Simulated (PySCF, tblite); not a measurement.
# C2H11GeNSi: geometry, infrared bands and NMR shifts

Wanted: the infrared bands and NMR shifts of C2H11GeNSi (`CN[CH2][GeH2][SiH3]`), by calculation.

Computed with tblite 0.8.0 and PySCF 2.14.0, with density-fitted response routines of our own, on a single molecule in the gas phase. Atoms are numbered from 0 throughout.

**1. The molecule as given**

16 atoms, charge 0, multiplicity 1; geometry from: force field or distance geometry start.

Bonds of the start (Å): C0–N1 1.45, N1–C2 1.47, C2–Ge3 1.93, Ge3–Si4 2.30, C0–H5 1.12, C0–H6 1.12, C0–H7 1.10, N1–H8 1.06, C2–H9 1.11, C2–H10 1.12, Ge3–H11 1.56, Ge3–H12 1.55, Si4–H13 1.47, Si4–H14 1.48, Si4–H15 1.47.

**2. Geometry optimisation with GFN2-xTB**

Job settings and geometry (Å):

```
{"job": {"kind": "relax", "xc": "GFN2-xTB", "basis": "xTB"}, "charge": 0, "multiplicity": 1}
C     -2.180800    -0.670400    -1.176500
N     -0.967400    -0.709800    -0.389200
C     -0.737200     0.565400     0.295500
Ge     0.946800     0.533900     1.242900
Si     2.660500     0.129500    -0.242500
H     -3.075500    -0.440300    -0.538100
H     -2.099900     0.100200    -1.981000
H     -2.344900    -1.649200    -1.655000
H     -1.089200    -1.449100     0.359200
H     -0.699000     1.391500    -0.448300
H     -1.565900     0.775000     1.016900
H      0.909800    -0.609800     2.310100
H      1.172600     1.890200     1.963500
H      3.948100     0.092800     0.465900
H      2.684700     1.215300    -1.250300
H      2.429600    -1.156300    -0.907500
```

Started as:

```console
> OMP_NUM_THREADS=1 python probes_run.py task.json out
```

One launch serves the whole session: the jobs run in the order shown.

Output:

```text
step      E/eV     max force
  0    -447.35767    1.374
  1    -447.44305    0.574
  2    -447.48734    0.529
  3    -447.50981    0.374
  4    -447.52732    0.369
  5    -447.54125    0.276
  6    -447.55278    0.385
  7    -447.56243    0.359
  8    -447.56975    0.217
  9    -447.57367    0.148
 10    -447.57540    0.081
 11    -447.57656    0.084
 12    -447.57808    0.134
 13    -447.57965    0.143
 14    -447.58063    0.082
 15    -447.58104    0.041
 16    -447.58130    0.045
 17    -447.58159    0.060
 18    -447.58189    0.063
 19    -447.58217    0.041
 20    -447.58243    0.050
 21    -447.58272    0.049
 22    -447.58302    0.046
 23    -447.58326    0.034
 24    -447.58343    0.031
 25    -447.58359    0.032
 26    -447.58376    0.037
 27    -447.58394    0.038
 28    -447.58413    0.032
 29    -447.58429    0.034
 30    -447.58444    0.033
 31    -447.58454    0.027
 32    -447.58461    0.022
 33    -447.58467    0.017
 34    -447.58473    0.019
 35    -447.58480    0.021
 36    -447.58486    0.017
 37    -447.58490    0.018
 38    -447.58494    0.015
 39    -447.58498    0.015
 40    -447.58501    0.015
 41    -447.58503    0.011
 42    -447.58504    0.009
```

Relaxation path: (not every step is listed)

| step | energy from step 0 (eV) | largest force (eV/Å) |
| --- | --- | --- |
| 0 | 0.0000 | 1.3742 |
| 1 | -0.0854 | 0.5743 |
| 2 | -0.1297 | 0.5286 |
| 3 | -0.1521 | 0.3735 |
| 4 | -0.1696 | 0.3694 |
| 5 | -0.1836 | 0.2761 |
| 6 | -0.1951 | 0.3852 |
| 7 | -0.2048 | 0.3587 |
| 8 | -0.2121 | 0.2172 |
| 10 | -0.2177 | 0.0813 |
| 12 | -0.2204 | 0.1340 |
| 14 | -0.2230 | 0.0815 |
| 16 | -0.2236 | 0.0448 |
| 18 | -0.2242 | 0.0626 |
| 20 | -0.2248 | 0.0497 |
| 22 | -0.2253 | 0.0463 |
| 24 | -0.2258 | 0.0306 |
| 26 | -0.2261 | 0.0371 |
| 28 | -0.2265 | 0.0316 |
| 30 | -0.2268 | 0.0334 |
| 32 | -0.2269 | 0.0221 |
| 34 | -0.2271 | 0.0194 |
| 36 | -0.2272 | 0.0175 |
| 37 | -0.2272 | 0.0182 |
| 38 | -0.2273 | 0.0148 |
| 39 | -0.2273 | 0.0154 |
| 40 | -0.2273 | 0.0149 |
| 41 | -0.2274 | 0.0108 |
| 42 | -0.2274 | 0.0090 |

Close pairs (by a distance rule), those that changed most:

| bond | before (Å) | after (Å) | change (Å) |
| --- | --- | --- | --- |
| C2–Ge3 | 1.932 | 1.986 | +0.054 |
| Ge3–H11 | 1.565 | 1.517 | -0.048 |
| N1–H8 | 1.059 | 1.018 | -0.041 |
| Ge3–H12 | 1.552 | 1.516 | -0.036 |
| Ge3–Si4 | 2.304 | 2.337 | +0.033 |
| C0–H6 | 1.117 | 1.091 | -0.026 |
| C0–H5 | 1.123 | 1.101 | -0.022 |
| C2–H9 | 1.112 | 1.094 | -0.018 |

The next job starts from the end point, and lists it.

**3. Vibrational analysis with GFN2-xTB**

Job settings and geometry (Å):

```
{"job": {"kind": "ir", "xc": "GFN2-xTB", "basis": "xTB"}, "charge": 0, "multiplicity": 1}
C     -2.191106    -0.683808    -1.168027
N     -0.985738    -0.646088    -0.363884
C     -0.806936     0.610153     0.341869
Ge     0.971595     0.530579     1.222214
Si     2.709124     0.103422    -0.281050
H     -3.104868    -0.469879    -0.592175
H     -2.103997     0.061986    -1.959496
H     -2.285719    -1.667614    -1.625854
H     -1.021728    -1.397781     0.321162
H     -0.804882     1.413349    -0.400717
H     -1.630355     0.830298     1.040077
H      0.835094    -0.519832     2.308259
H      1.121482     1.790540     2.052641
H      3.997490     0.065365     0.414132
H      2.778526     1.165332    -1.286221
H      2.514420    -1.177077    -0.957197
```

Output:

```text
mode    cm-1     km/mol
  1     -18.7      0.01
  2      44.3      0.78
  3      76.5      2.11
  4     129.4      3.64
  5     169.5      3.73
  6     242.9      0.51
  7     312.2     27.99
  8     318.0     25.02
  9     374.7      1.85
 10     465.3     31.50
 11     473.2      4.06
 12     593.0      6.45
 13     620.3    279.32
 14     667.5    204.96
 15     762.1    634.39
 16     783.0    155.06
 17     790.5    136.09
 18     801.7     42.95
 19     856.9     47.55
 20     881.6    160.74
 21     983.8      2.98
 22    1076.0     32.77
 23    1127.7      4.69
 24    1156.2      9.53
 25    1221.5     44.65
 26    1258.1      4.66
 27    1400.9     10.35
 28    1420.2     12.30
 29    1478.9      6.08
 30    1488.9      3.80
 31    1500.1      3.14
 32    1850.7    401.06
 33    1918.8    589.90
 34    2244.8    277.58
 35    2249.5    292.06
 36    2274.9    294.95
 37    2803.5     88.34
 38    2855.1    116.06
 39    2934.3     46.80
 40    2996.5     35.47
 41    3013.5     42.49
 42    3323.6     16.31
```

Which atoms move in the most intense modes:

| cm⁻¹ | km/mol | atoms |
| --- | --- | --- |
| 620 | 279.3 | H11 48 %, H12 21 %, H10 11 % |
| 668 | 205.0 | H12 35 %, C2 34 % |
| 762 | 634.4 | H15 19 %, H13 15 %, H9 14 %, H14 13 % |
| 1851 | 401.1 | H11 52 %, H12 47 % |
| 1919 | 589.9 | H12 51 %, H11 47 % |
| 2245 | 277.6 | H13 96 % |
| 2250 | 292.1 | H14 96 % |
| 2275 | 294.9 | H15 96 % |

**4. NMR shieldings: PBE0/pcSseg-1**

Settings changed since step 3:

```diff
@@ -1,2 +1,2 @@
-{"job": {"kind": "ir", "xc": "GFN2-xTB", "basis": "xTB"}, "charge": 0, "multiplicity": 1}
+{"job": {"kind": "nmr", "xc": "PBE0", "basis": "pcSseg-1"}, "charge": 0, "multiplicity": 1}
 C     -2.191106    -0.683808    -1.168027
```

Level: GIAO PBE0/pcSseg-1 NMR shielding, non-relativistic, gas phase.

Output:

```text
coarse grid: 56504 points
cycle   1  E = -2503.1963138497  dE = -5.230e-01  |g| = 8.719e-01  |ddm| = 3.494e+00
cycle   2  E = -2503.1731623103  dE =  2.315e-02  |g| = 8.798e-01  |ddm| = 9.497e-01
cycle   3  E = -2503.2529993140  dE = -7.984e-02  |g| = 1.085e-01  |ddm| = 6.320e-01
cycle   4  E = -2503.2550206775  dE = -2.021e-03  |g| = 3.832e-02  |ddm| = 1.165e-01
cycle   5  E = -2503.2553103884  dE = -2.897e-04  |g| = 6.593e-03  |ddm| = 3.514e-02
cycle   6  E = -2503.2553188596  dE = -8.471e-06  |g| = 1.031e-03  |ddm| = 7.575e-03
final grid: 117464 points
cycle   7  E = -2503.2553012580  dE = -4.568e-08  |g| = 1.148e-03  |ddm| = 2.876e-03
cycle   8  E = -2503.2553011078  dE =  1.503e-07  |g| = 1.531e-03  |ddm| = 2.410e-03
cycle   9  E = -2503.2553015706  dE = -4.628e-07  |g| = 1.079e-04  |ddm| = 1.170e-03
cycle  10  E = -2503.2553015733  dE = -2.674e-09  |g| = 1.612e-05  |ddm| = 1.450e-04
cycle  11  E = -2503.2553015733  dE = -5.457e-11  |g| = 3.696e-06  |ddm| = 1.551e-05
converged SCF energy = -2503.2553015733

GIAO shielding tensors (ppm)
atom      isotropic    diamagn.    paramagn.     s11        s22        s33       span
  0 C      142.683     243.935    -101.253    116.704    125.891    185.452     68.747
  1 N      222.823     320.876     -98.052    185.409    221.742    261.319     75.909
  2 C      144.175     251.095    -106.921    114.340    134.207    183.977     69.637
  3 Ge    1589.073    2757.522   -1168.449   1499.293   1558.215   1709.710    210.417
  4 Si     462.207     879.605    -417.397    454.057    460.506    472.059     18.001
  5 H       29.236      28.356       0.880     25.031     26.832     35.845     10.815
  6 H       29.310      29.536      -0.225     24.989     27.580     35.362     10.373
  7 H       28.769      28.565       0.205     24.120     26.235     35.953     11.833
  8 H       31.925      35.333      -3.409     22.147     34.139     39.490     17.343
  9 H       29.451      32.988      -3.537     25.456     29.369     33.527      8.071
 10 H       28.929      31.863      -2.934     24.238     27.741     34.809     10.571
 11 H       28.139      30.544      -2.405     21.675     23.359     39.383     17.708
 12 H       27.902      29.719      -1.817     21.167     22.483     40.056     18.888
 13 H       28.262      27.897       0.364     24.433     25.625     34.727     10.294
 14 H       28.189      28.321      -0.132     24.392     25.945     34.230      9.839
 15 H       27.989      28.418      -0.430     23.792     26.611     33.563      9.771
```

Run time: 44 s. Hardware: 1 thread of Arm Neoverse N1, shared host; peak memory 0.74 GiB.

Shifts follow as δ = σ(reference) − σ, with reference shieldings (ppm) from runs at the same level and on the same kind of geometry: 1H TMS 31.72, 13C TMS 186.9, 29Si TMS 349.2, 15N NH3 267.7, 73Ge GeMe4 1331. The references are single molecules in the gas phase, so shifts against H2O, NH3, PH3, H3PO4 or CFCl3 are not on the usual liquid scales and can be off by tens of ppm. Atoms listed in one row are averaged.

| atoms | environment | σ (ppm) | δ (ppm) |
| --- | --- | --- | --- |
| C0 | methyl carbon bonded to N | 142.7 | 44.2 |
| C2 | sp3 CH2 bonded to Ge and N | 144.2 | 42.8 |
| H11, H12 | hydrogen on a germanium bonded to C, Si | 28.02 | 3.70 |
| H13, H14, H15 | hydrogen on a silicon bonded to Ge | 28.15 | 3.57 |
| H5, H6, H7 | hydrogen on a methyl carbon bonded to N | 29.11 | 2.61 |
| H9, H10 | hydrogen on an sp3 CH2 bonded to Ge and N | 29.19 | 2.53 |
| H8 | hydrogen on an amine nitrogen | 31.92 | -0.21 |
| N1 | amine nitrogen | 222.8 | 44.9 |
| Ge3 | germanium bonded to C, Si, 2 H | 1589 | -258 |
| Si4 | silicon bonded to Ge, 3 H | 462.2 | -113.0 |

The run also stored atomic charges by several schemes (e):

| atoms | Mulliken | IAO | Hirshfeld | ESP fit |
| --- | --- | --- | --- | --- |
| C0 | -0.11 | -0.30 | -0.07 | -0.30 |
| N1 | -0.52 | -0.41 | -0.17 | -0.46 |
| C2 | -0.31 | -0.37 | -0.11 | 0.00 |
| Ge3 | 0.00 | 0.34 | 0.23 | 0.02 |
| Si4 | 0.39 | 0.32 | 0.22 | 0.28 |

Mayer bond orders: C0–N1 0.99, N1–C2 0.95, C2–Ge3 0.92, Ge3–Si4 0.91.

**5. Summary of results**

| quantity | value |
| --- | --- |
| strongest single infrared mode (GFN2-xTB) | 762 cm⁻¹, 634 km/mol |
| zero-point energy (GFN2-xTB) | 74.3 kcal/mol |
| 13C shifts against TMS (PBE0/pcSseg-1) | 44.2, 42.8 ppm |
| 1H shifts against TMS (PBE0/pcSseg-1, means over atoms taken as alike) | 3.70, 3.57, 2.61, 2.53, -0.21 ppm |
| 15N shifts against NH3 (PBE0/pcSseg-1) | 44.9 ppm |
| 73Ge shifts against GeMe4 (PBE0/pcSseg-1) | -258 ppm |
| 29Si shifts against TMS (PBE0/pcSseg-1) | -113.0 ppm |

What this shows: Over 42 steps the energy fell by 0.227 eV; of the close pairs, C2–Ge3 changed most, 1.932 to 1.986 Å. The lowest mode is slightly imaginary (19i cm⁻¹), a soft motion within the noise of the Hessian, so the minimum is not strictly shown. The strongest single mode, at 762 cm⁻¹, has its largest shares on H15, H13, H9 and H14 (the list is cut at 4 atoms). Unscaled tight-binding wavenumbers are off by several per cent, some by more. Its intensities can rank the bands wrongly. At PBE0/pcSseg-1: The largest span, 210 ppm, is at Ge3, where the paramagnetic term is -1168 ppm. Spin-orbit coupling is left out, which matters for shieldings and couplings at and beside the heavy atoms.
